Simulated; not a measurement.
# SiGeO4: one candidate of a structure search, part 2 of 3

Where does this trial cell of SiGeO4 go when cell and atoms are let free?

DFT PBE, scalar-relativistic, plane waves, PAW. Earlier steps stand in the parts before.

## (4) Final relaxation

The end of the coarse run is made exact in the group found at a tolerance of 0.06 Å and reduced to its primitive cell.

File input.yaml:

```yaml
crystal:
  lattice:
    - [-2.4768048375, 2.9351529266, 3.0784507114]
    - [2.4768048375, -2.9351529266, 3.0784507114]
    - [2.4768048375, 2.9351529266, -3.0784507114]
  atoms:
    - { symbol: Si, position: [0.0, 0.5, 0.5] }
    - { symbol: Ge, position: [0.0, 0.0, 0.0] }
    - { symbol: O, position: [0.2882107253, 0.8708698372, 0.8792698069] }
    - { symbol: O, position: [0.9916000303, 0.4089409184, 0.1207301931] }
    - { symbol: O, position: [0.0083999697, 0.1291301628, 0.4173408881] }
    - { symbol: O, position: [0.7117892747, 0.5910590816, 0.5826591119] }
basis:
  ecutwfc: 420
kpoints:
  mp_grid: { grid: [6, 6, 6] }
hamiltonian:
  xc: pbe
scf:
  occupations: { method: gaussian, width: 0.02 }
output:
  forces: true
  stress: true
  eigenvalues: true
relax:
  adjacent_minimum: "off"
  f_tol: 0.01
  max_steps: 80
  cell: { stress_tol: 0.05 }
```

The run is started by

```
dft run input.yaml --threads 1 --pin off --max-ram 2560MiB --backend cpu --events-out ev --progress --plain --runs-dir out
```

What it wrote:

```text
Warning: RAYON_NUM_THREADS=1 ignored (pool sized by the plan → 1); use --threads N
Engine: dft, x86_64-unknown-linux-gnu
Pseudopotentials: kind: paw
Pseudopotential: Si, paw, valence charge 4, recommended cutoff 420 eV (normal), Si.paw
Pseudopotential: Ge, paw, valence charge 14, recommended cutoff 420 eV (normal), Ge.paw
Pseudopotential: O, paw, valence charge 6, recommended cutoff 420 eV (normal), O.paw
Functional definition: PBE
  parameter kappa = 0.804
  parameter beta = 0.06672455060314922
  exchange = pbe_x(kappa = kappa, mu = beta*pi^2/3)
  correlation = pbe_c(beta = beta)
Crystal: 6 atoms, lattice volume = 89.519 Å³
Basis set: ecut = 420 eV, 1751 PW (Γ), exchange–correlation on 72×72×72 points (8 copies of the dense FFT grid, shifted against one another)
Bands: 27, of which v1, the nominal top of the filled ones, is band 21 counted from 1 (20 counted from 0)
Symmetry: 4 space group operations
Space group: I222 (ITA 23), of the structure as read, at distance tolerance 4.5e-5 Å
k-points: 46 of 216 (time reversal used)
Non-local potential: Si, projectors of the file, l = 0: 2, l = 1: 2, l = 2: 2
Non-local potential: Ge, projectors of the file, l = 0: 2, l = 1: 2, l = 2: 3, l = 3: 1
Non-local potential: O, projectors of the file, l = 0: 2, l = 1: 2, l = 2: 1
PAW form: soft (Blöchl's): semilocal exchange-correlation on the pseudo side does not see the compensation charge
PAW one-centre angular grid: Si, 110 points (default); XC on 64 Gauss nodes
PAW one-centre angular grid: Ge, 590 points (default); XC on 64 Gauss nodes
PAW one-centre angular grid: O, 110 points (default); XC on 64 Gauss nodes
Initial density: superposition of atomic densities (neutral atoms: chi_scale 0, normalization atom), corrected by the library's trained network
Initial wavefunctions: pseudopotential atomic-orbital guess
Functional: x = pbe(κ = 0.804, μ = 0.2195149727645171), c = pbe(β = 0.06672455060314922)
SCF iter   1: F=—  HF=-7201.844939 eV  |F-HF|=—  |Δ(HF+E_count)|=         —  Δρ=3.49e-3  dr2=9.32e-3  ethr=1.77e-3  ⟨swp⟩=6.3  Hψ=6172  notcnv=0
preconditioner: auto → none  [insulator: Δε(μ)=3.364 eV  Ē_g=18.803 eV  σ=0.020 eV  W_gap=1.00  n_scr=16 (ndim 8)  ℏωp=25.4 eV  f_vac=0.200  D(μ)=0.00/eV (n_scr^D=0)  ε∞_Penn≈2.8]
SCF iter   2: F=—  HF=-7201.841892 eV  |F-HF|=—  |Δ(HF+E_count)|=   3.05e-3  Δρ=1.32e-3  dr2=6.73e-4  ethr=2.22e-5  ⟨swp⟩=2.3  Hψ=2763  notcnv=0  defer=87
SCF iter   3: F=—  HF=-7201.841898 eV  |F-HF|=—  |Δ(HF+E_count)|=   6.84e-6  Δρ=5.50e-4  dr2=1.11e-4  ethr=1.60e-6  ⟨swp⟩=2.0  Hψ=2294  notcnv=0  defer=87
SCF iter   4: F=—  HF=-7201.841998 eV  |F-HF|=—  |Δ(HF+E_count)|=   9.92e-5  Δρ=2.44e-4  dr2=2.28e-5  ethr=2.64e-7  ⟨swp⟩=2.0  Hψ=2113  notcnv=0  defer=87
SCF iter   5: F=—  HF=-7201.842021 eV  |F-HF|=—  |Δ(HF+E_count)|=   2.38e-5  Δρ=7.44e-5  dr2=2.95e-6  ethr=5.44e-8  ⟨swp⟩=2.2  Hψ=1863  notcnv=0  defer=87
SCF iter   6: F=-7201.842022 eV  HF=-7201.842022 eV  |F-HF|=1.50e-7  |Δ(HF+E_count)|=   9.89e-7  Δρ=1.71e-5  dr2=8.88e-8  ethr=2.38e-10  ⟨swp⟩=8.7  Hψ=6188  notcnv=0
SCF 1 converged in 6 iterations: F = -7201.842022 eV  dr2 = 8.88e-8
relax step   1: F+E_penalty+E_count = -7201.84202247 eV  Δ(F+E_penalty+E_count) = +0.000e0 eV  max|allowed force component| = 6.838e-3 eV/Å  Δτ_max = 0.0000 Å  P = +0.074 GPa  Ω = 89.519 Å³  (6 SCF iters, dr2 threshold 1.00e-7 eV, accepted)
Crystal: 6 atoms, lattice volume = 90.011 Å³
Basis set: ecut = 420 eV, 1771 PW (Γ), exchange–correlation on 72×72×72 points (8 copies of the dense FFT grid, shifted against one another)
Initial density: handed on by an earlier stage of this run
Initial wavefunctions: those handed on with the density
iter 1 solved again at ethr=6.99e-7 eV; its pass at ethr=3.10e-3 eV (dr2=2.94e-4 eV) is discarded
SCF iter   1: F=—  HF=-7201.840932 eV  |F-HF|=—  |Δ(HF+E_count)|=         —  Δρ=1.01e-3  dr2=2.62e-4  ethr=6.99e-7  ⟨swp⟩=3.1  Hψ=7815  notcnv=0
preconditioner: auto → none  [insulator: Δε(μ)=3.379 eV  Ē_g=18.807 eV  σ=0.020 eV  W_gap=1.00  n_scr=16 (ndim 8)  ℏωp=25.4 eV  f_vac=0.202  D(μ)=0.00/eV (n_scr^D=0)  ε∞_Penn≈2.8]
SCF iter   2: F=—  HF=-7201.840938 eV  |F-HF|=—  |Δ(HF+E_count)|=   6.35e-6  Δρ=4.94e-4  dr2=4.99e-5  ethr=6.25e-7  ⟨swp⟩=2.0  Hψ=2162  notcnv=0
SCF iter   3: F=—  HF=-7201.840960 eV  |F-HF|=—  |Δ(HF+E_count)|=   2.14e-5  Δρ=1.43e-4  dr2=1.35e-5  ethr=1.19e-7  ⟨swp⟩=2.0  Hψ=1793  notcnv=0
SCF iter   4: F=—  HF=-7201.840957 eV  |F-HF|=—  |Δ(HF+E_count)|=   2.69e-6  Δρ=2.80e-5  dr2=3.53e-7  ethr=3.22e-8  ⟨swp⟩=2.0  Hψ=1806  notcnv=0
SCF iter   5: F=-7201.840957 eV  HF=-7201.840957 eV  |F-HF|=8.42e-9  |Δ(HF+E_count)|=   7.62e-8  Δρ=8.92e-6  dr2=3.96e-8  ethr=3.62e-10  ⟨swp⟩=5.4  Hψ=5222  notcnv=0
SCF 2 converged in 5 iterations: F = -7201.840957 eV  dr2 = 3.96e-8
relax step   2: F+E_penalty+E_count = -7201.84095722 eV  Δ(F+E_penalty+E_count) = +1.065e-3 eV  max|allowed force component| = 5.685e-3 eV/Å  Δτ_max = 0.0060 Å  P = +0.006 GPa  Ω = 90.011 Å³  energy of the carried Pulay correction = -1.762e-3 eV  (5 SCF iters, dr2 threshold 1.52e-7 eV, accepted)
Crystal: 6 atoms, lattice volume = 90.128 Å³
Basis set: ecut = 420 eV, 1763 PW (Γ), exchange–correlation on 72×72×72 points (8 copies of the dense FFT grid, shifted against one another)
iter 1 solved again at ethr=5.26e-7 eV; its pass at ethr=3.10e-3 eV (dr2=2.21e-4 eV) is discarded
SCF iter   1: F=—  HF=-7201.840758 eV  |F-HF|=—  |Δ(HF+E_count)|=         —  Δρ=9.87e-4  dr2=2.00e-4  ethr=5.26e-7  ⟨swp⟩=3.3  Hψ=7727  notcnv=0
preconditioner: auto → none  [insulator: Δε(μ)=3.383 eV  Ē_g=18.810 eV  σ=0.020 eV  W_gap=1.00  n_scr=16 (ndim 8)  ℏωp=25.3 eV  f_vac=0.203  D(μ)=0.00/eV (n_scr^D=0)  ε∞_Penn≈2.8]
SCF iter   2: F=—  HF=-7201.840777 eV  |F-HF|=—  |Δ(HF+E_count)|=   1.91e-5  Δρ=4.73e-4  dr2=4.06e-5  ethr=4.76e-7  ⟨swp⟩=1.0  Hψ=1242  notcnv=0
SCF iter   3: F=—  HF=-7201.840799 eV  |F-HF|=—  |Δ(HF+E_count)|=   2.26e-5  Δρ=5.25e-5  dr2=1.57e-6  ethr=9.67e-8  ⟨swp⟩=2.1  Hψ=1709  notcnv=0
SCF iter   4: F=—  HF=-7201.840798 eV  |F-HF|=—  |Δ(HF+E_count)|=   9.26e-7  Δρ=2.92e-5  dr2=5.26e-7  ethr=3.73e-9  ⟨swp⟩=2.0  Hψ=1966  notcnv=0
SCF iter   5: F=—  HF=-7201.840798 eV  |F-HF|=—  |Δ(HF+E_count)|=   6.53e-8  Δρ=1.05e-5  dr2=6.12e-8  ethr=1.25e-9  ⟨swp⟩=3.0  Hψ=2231  notcnv=0
SCF iter   6: F=-7201.840798 eV  HF=-7201.840798 eV  |F-HF|=2.51e-9  |Δ(HF+E_count)|=   4.43e-9  Δρ=2.56e-6  dr2=4.20e-9  ethr=4.84e-11  ⟨swp⟩=4.3  Hψ=4176  notcnv=0
SCF 3 converged in 6 iterations: F = -7201.840798 eV  dr2 = 4.20e-9
relax step   3: F+E_penalty+E_count = -7201.84079830 eV  Δ(F+E_penalty+E_count) = +1.589e-4 eV  max|allowed force component| = 6.035e-3 eV/Å  Δτ_max = 0.0062 Å  P = -0.002 GPa  Ω = 90.128 Å³  energy of the carried Pulay correction = -2.193e-3 eV  (6 SCF iters, dr2 threshold 2.03e-8 eV, accepted)
[... from here on, the SCF cycles and remarks between the steps are left out ...]
relax step   4: F+E_penalty+E_count = -7201.84114042 eV  Δ(F+E_penalty+E_count) = -3.421e-4 eV  max|allowed force component| = 4.393e-3 eV/Å  Δτ_max = 0.0021 Å  P = +0.004 GPa  Ω = 90.040 Å³  energy of the carried Pulay correction = -1.882e-3 eV  (7 SCF iters, accepted)
relax step   5: F+E_penalty+E_count = -7201.84137635 eV  Δ(F+E_penalty+E_count) = -2.359e-4 eV  max|allowed force component| = 2.437e-3 eV/Å  Δτ_max = 0.0013 Å  P = +0.004 GPa  Ω = 89.978 Å³  energy of the carried Pulay correction = -1.658e-3 eV  (6 SCF iters, accepted)
relax step   6: F+E_penalty+E_count = -7201.84363762 eV  Δ(F+E_penalty+E_count) = -2.261e-3 eV  max|allowed force component| = 2.828e-3 eV/Å  Δτ_max = 0.0000 Å  P = +0.045 GPa  Ω = 89.978 Å³  stress off target by 1.19e-1 GPa  SCF on the basis re-selected at this cell (its energy is not comparable with the rows above)  (6 SCF iters)
relax step   7: F+E_penalty+E_count = -7201.84316052 eV  Δ(F+E_penalty+E_count) = +4.771e-4 eV  max|allowed force component| = 2.329e-3 eV/Å  Δτ_max = 0.0080 Å  P = +0.006 GPa  Ω = 90.202 Å³  energy of the carried Pulay correction = -8.010e-4 eV  (5 SCF iters, dr2 threshold 3.53e-8 eV, accepted)
relax step   8: F+E_penalty+E_count = -7201.84281359 eV  Δ(F+E_penalty+E_count) = +3.469e-4 eV  max|allowed force component| = 1.972e-3 eV/Å  Δτ_max = 0.0023 Å  P = +0.003 GPa  Ω = 90.305 Å³  energy of the carried Pulay correction = -1.168e-3 eV  (7 SCF iters, accepted)
relax step   9: F+E_penalty+E_count = -7201.84405981 eV  Δ(F+E_penalty+E_count) = -1.246e-3 eV  max|allowed force component| = 2.158e-3 eV/Å  Δτ_max = 0.0000 Å  P = +0.014 GPa  Ω = 90.305 Å³  stress off target by 7.37e-2 GPa  SCF on the basis re-selected at this cell (its energy is not comparable with the rows above)  (6 SCF iters)
relax step  10: F+E_penalty+E_count = -7201.84370801 eV  Δ(F+E_penalty+E_count) = +3.518e-4 eV  max|allowed force component| = 5.217e-3 eV/Å  Δτ_max = 0.0057 Å  P = +0.008 GPa  Ω = 90.420 Å³  energy of the carried Pulay correction = -4.355e-4 eV  (6 SCF iters, dr2 threshold 1.36e-8 eV, accepted)
relax step  11: F+E_penalty+E_count = -7201.84376693 eV  Δ(F+E_penalty+E_count) = -5.892e-5 eV  max|allowed force component| = 3.359e-4 eV/Å  Δτ_max = 0.0006 Å  P = +0.001 GPa  Ω = 90.411 Å³  energy of the carried Pulay correction = -3.884e-4 eV  (4 SCF iters, dr2 threshold 1.79e-8 eV, accepted)
iter 1 solved again at ethr=3.98e-7 eV; its pass at ethr=3.10e-3 eV (dr2=1.67e-4 eV) is discarded
SCF iter   1: F=—  HF=-7201.843231 eV  |F-HF|=—  |Δ(HF+E_count)|=         —  Δρ=1.71e-4  dr2=7.49e-7  ethr=3.98e-7  ⟨swp⟩=3.0  Hψ=9505  notcnv=0
preconditioner: auto → none  [insulator: Δε(μ)=3.384 eV  Ē_g=18.804 eV  σ=0.020 eV  W_gap=1.00  n_scr=16 (ndim 8)  ℏωp=25.3 eV  f_vac=0.204  D(μ)=0.00/eV (n_scr^D=0)  ε∞_Penn≈2.8]
SCF iter   2: F=—  HF=-7201.843971 eV  |F-HF|=—  |Δ(HF+E_count)|=   7.40e-4  Δρ=8.55e-5  dr2=1.76e-7  ethr=1.78e-9  ⟨swp⟩=3.0  Hψ=2785  notcnv=0
SCF iter   3: F=—  HF=-7201.844282 eV  |F-HF|=—  |Δ(HF+E_count)|=   3.10e-4  Δρ=1.73e-5  dr2=4.35e-8  ethr=4.20e-10  ⟨swp⟩=3.0  Hψ=2404  notcnv=0
SCF iter   4: F=—  HF=-7201.844294 eV  |F-HF|=—  |Δ(HF+E_count)|=   1.21e-5  Δρ=5.43e-6  dr2=1.01e-8  ethr=1.03e-10  ⟨swp⟩=2.0  Hψ=1955  notcnv=0
SCF iter   5: F=—  HF=-7201.844294 eV  |F-HF|=—  |Δ(HF+E_count)|=   8.15e-7  Δρ=1.55e-6  dr2=3.91e-10  ethr=2.41e-11  ⟨swp⟩=2.0  Hψ=1776  notcnv=0
SCF iter   6: F=-7201.844295 eV  HF=-7201.844295 eV  |F-HF|=4.22e-9  |Δ(HF+E_count)|=   9.23e-8  Δρ=3.31e-7  dr2=2.14e-11  ethr=1.00e-12  ⟨swp⟩=5.1  Hψ=4532  notcnv=0
SCF 12 converged in 6 iterations: F = -7201.844295 eV  dr2 = 2.14e-11
relax step  12: F+E_penalty+E_count = -7201.84429454 eV  Δ(F+E_penalty+E_count) = -5.276e-4 eV  max|allowed force component| = 3.728e-4 eV/Å  Δτ_max = 0.0000 Å  P = +0.005 GPa  Ω = 90.411 Å³  stress off target by 3.23e-2 GPa  SCF on the basis re-selected at this cell (its energy is not comparable with the rows above)  (6 SCF iters)
basis re-selected at this cell: Δ(F+E_penalty+E_count) = -5.276e-4 eV, ΔP = +0.003 GPa vs the last step (what re-selecting the basis moved, of the pressure what is left beyond the Pulay correction that the steps carried, after the strain that the cell walked since its last selection, with what the two solves' SCF thresholds leave and, on support functions, any second-order correction that the steps lacked; it is no measure of the basis error at this ecutwfc). This SCF's stress stands 3.23e-2 GPa from its target on what of the cell is left free (relax.cell.stress_tol is 5.00e-2 GPa) and its largest allowed force component is 3.73e-4 eV/Å (relax.f_tol is 1.00e-2 eV/Å): within both
SCF converged after 6 iterations
Free energy (F): -7201.844295 eV
Harris-Foulkes:  -7201.844295 eV  (|F-HF|=4.22e-9)
Internal energy: -7201.844295 eV  (E = F + TS)
E sigma→0 (E₀):  -7201.844295 eV
Fermi energy:    3.548833 eV
--- Per-component energies (eV) ---
  E_band       = -364.085434
  E_kinetic    = 858.751264
  E_local      = -5167.348826  (includes V_loc(G=0)·N_el)
  E_nonlocal   = 640.115653
  E_hartree    = 2129.771723
  E_xc         = -425.552352
  E_vxc        = -487.662169  (∫ρ·V_xc dr)
  E_paw        = -3170.679482  (= ΣΔE_a)
  E_vpaw       = -467.494542  (= ΣTr[D̂ρ^β])
  E_aug_tail   = 0.009782  (compensation charges beyond the density's cutoff)
  E_ewald      = -2066.912056
  E_smearing   = -0.000000  (= −TS)
  E_closure    = -0.000000  (closes the sum)
  Σ components = -7201.844295   (vs F -7201.844295, Δ=0.00e0)
--- Forces (eV/Å), atoms counted from 1 ---
  atom   1  Si     0.00000000     0.00000000     0.00000000
  atom   2  Ge    -0.00000000     0.00000000     0.00000000
  atom   3  O     -0.00002121     0.00031867     0.00037280
  atom   4  O      0.00002121    -0.00031867     0.00037280
  atom   5  O      0.00002121     0.00031867    -0.00037280
  atom   6  O     -0.00002121    -0.00031867    -0.00037280
  max |Σ_I F_I| component: 1.21e-17 eV/Å
--- Stress (GPa, compression-positive) ---
        0.000816       0.000000       0.000000
        0.000000       0.032286      -0.000000
        0.000000      -0.000000      -0.018958
  P = ⅓ Tr σ = 0.0047 GPa (0.047 kbar)
--- Band table (eV; the first three rows and the last of 46) ---
  k-point 0: bands = ["-21.7648", "-21.7644", "-21.7084", "-21.6946", "-21.5963", "-17.2846", "-15.8104", "-14.6220", "-14.6164", "-5.2688", "-2.8382", "-2.7325", "-2.0155", "-2.0140", "-0.7131", "-0.7115", "-0.3478", "1.0707", "1.3667", "1.4561", "1.4585", "5.2415", "10.3484", "10.3759", "10.5422", "13.0228", "13.0594"]
  k-point 1: bands = ["-21.7649", "-21.7645", "-21.7045", "-21.6940", "-21.5964", "-17.1970", "-15.9123", "-14.6412", "-14.6379", "-5.1735", "-2.8203", "-2.6819", "-2.1597", "-2.1256", "-0.7711", "-0.3100", "-0.3012", "1.0064", "1.3224", "1.3588", "1.3828", "5.8040", "10.0765", "10.2547", "10.5505", "12.4570", "12.5395"]
  k-point 2: bands = ["-21.7652", "-21.7648", "-21.6978", "-21.6918", "-21.5964", "-16.9548", "-16.1835", "-14.6809", "-14.6803", "-4.8329", "-3.1823", "-2.7192", "-2.2649", "-1.8723", "-1.3444", "0.3104", "0.3218", "0.8964", "1.1368", "1.1638", "1.3708", "6.8300", "9.5015", "9.8296", "10.6024", "11.7575", "11.9599"]
  k-point 45: bands = ["-21.7630", "-21.7626", "-21.7078", "-21.6913", "-21.5967", "-17.0075", "-15.8801", "-14.8145", "-14.8139", "-5.7823", "-2.9345", "-1.8129", "-1.3950", "-1.3853", "-0.7444", "-0.3728", "-0.3568", "0.0534", "0.8771", "0.8829", "1.8562", "7.3446", "9.4133", "9.4253", "10.5596", "11.8608", "12.3390"]
--- Relaxed structure (9 steps of the walk, 9 accepted, 3 SCFs on fresh bases) ---
  F+E_penalty+E_count = -7201.84429454 eV   max|allowed force component| = 3.728e-4 eV/Å   (the final SCF, on the basis selected at the relaxed cell)
  cell:  # Å, volume = 90.4113 Å³
    - [-2.476646765517256, 3.008213474323063, 3.033822031337062]
    - [2.476646765517256, -3.008213474323063, 3.033822031337062]
    - [2.476646765517256, 3.008213474323063, -3.033822031337062]
  atoms:
    - { symbol: Si, position: [1.195217342109225e-20, 0.5, 0.5] }
    - { symbol: Ge, position: [1.195217342109225e-20, 6.952620692106559e-20, -5.939795962593438e-20] }
    - { symbol: O, position: [0.28669734734389385, 0.8736526260437215, 0.875115247377411] }
    - { symbol: O, position: [0.9985373786663105, 0.41158209996648265, 0.12488475262258902] }
    - { symbol: O, position: [0.00146262133368949, 0.1263473739562784, 0.4130447213001721] }
    - { symbol: O, position: [0.7133026526561064, 0.5884179000335172, 0.5869552786998279] }
```

Wall time 3.9 min (1 thread of Intel Xeon at 2.50GHz (Skylake/Cascade Lake), shared host); peak memory 0.42 GiB.

Step by step:

```csv
step,energy from step 1 (eV/cell),largest force component (eV/Å),pressure (GPa),volume (Å³)
1,0.0000,0.0068,0.07,89.52
2,0.0011,0.0057,0.01,90.01
3,0.0012,0.0060,0.00,90.13
4,0.0009,0.0044,0.00,90.04
5,0.0006,0.0024,0.00,89.98
6,-0.0016,0.0028,0.05,89.98
7,-0.0011,0.0023,0.01,90.20
8,-0.0008,0.0020,0.00,90.31
9,-0.0020,0.0022,0.01,90.31
10,-0.0017,0.0052,0.01,90.42
11,-0.0017,0.0003,0.00,90.41
12,-0.0023,0.0004,0.00,90.41
```

Step 1 is the start. Steps 6, 9, 12 each repeat the geometry before them on a plane-wave basis chosen anew, so the energy can jump there without any move.

Lengths and angles in the start's conventional setting:

|  | before | after | change |
| --- | --- | --- | --- |
| a (Å) | 4.954 | 4.953 | 0.0 % |
| b (Å) | 5.870 | 6.016 | +2.5 % |
| c (Å) | 6.157 | 6.068 | -1.4 % |
| volume (Å³/atom) | 14.92 | 15.07 | +1.0 % |
| shortest distance (Å) | 1.676 | 1.676 | 0.0 % |
| space group (0.01 Å) | I222 | I222 | same |

Forces and stress were held to the start's 4 operations: a distortion of lower symmetry was not tested.

(Part 2 of 3 ends here.)
